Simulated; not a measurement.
**TiPd: a line through a two-coordinate scan**

Program: an electronic-structure code. Level of theory: DFT PBEsol, scalar-relativistic, plane waves, PAW. These are calculated values, not measurements.

### 1 The starting structure

It takes space group Pm-3m (No. 221, cubic). The conventional cell has a = 3.132 Å, b = 3.132 Å, c = 3.132 Å, α = 90.00°, β = 90.00°, γ = 90.00°. Ti (site symmetry m-3m) has 8 Pd at 2.71 Å as nearest neighbours. Around Pd (site symmetry m-3m) lie 8 Ti at 2.71 Å.

Coordinates:

```
CELL_PARAMETERS angstrom
3.13187 0.00000 0.00000
0.00000 3.13187 0.00000
0.00000 0.00000 3.13187
ATOMIC_POSITIONS crystal
Ti 0.50000 0.50000 0.50000
Pd 0.00000 0.00000 0.00000
```

It is the result of an earlier relaxation at this level (volume 15.36 Å³/atom; gap on the mesh: none (metal)).

### 2 What is varied

The energy is mapped over a normal mode and a strain (zone-centre modes of the cell shown) (x along [1 0 0], y along [0 1 0], z along [0 0 1] of the conventional cell).

First coordinate, amplitude of mode 4 (175 cm⁻¹), largest displacement in the unstrained cell: 11 values from −0.277 Å. Second coordinate, normal strain along x: 7 values from −7.00 %.

Nothing else is relaxed (the pattern is fixed in fractional coordinates). Energies count from the relaxed high-symmetry cell. Points are written as (first, second).

The modes come from a phonon run on the reference cell, made beforehand.

Displacement patterns for an amplitude of 1 (Å):

```
atom      x1     y1     z1
 Ti1   1.000  0.000  0.000
 Pd2  -0.450  0.000  0.000
```

### 3 The run at (−0.277 Å, −7.00 %)

Contents of input.yaml:

```yaml
crystal:
  lattice:
    - [2.9126423994, 0.0, 0.0]
    - [0.0, 3.1318735477, 0.0]
    - [0.0, 0.0, 3.1318735477]
  atoms:
    - { symbol: Ti, position: [0.4115545389, 0.5, 0.5] }
    - { symbol: Pd, position: [0.0397821733, 0.0, 0.0] }
basis:
  ecutwfc: 520.0
kpoints:
  mp_grid: { grid: [14, 14, 14] }
hamiltonian:
  xc: pbesol
scf:
  occupations: { method: gaussian, width: 0.15 }
output:
  forces: true
  stress: true
  eigenvalues: true
```

Command:

```bash
$ dft run input.yaml --threads 1 --pin off --max-ram 2048MiB --backend cpu --events-out ev --progress --plain --runs-dir out
```

**Question.** How long does this run take on 1 thread of Arm Neoverse V2, shared host, and how much memory does it need?

About 13 s, with a peak of 0.48 GiB.
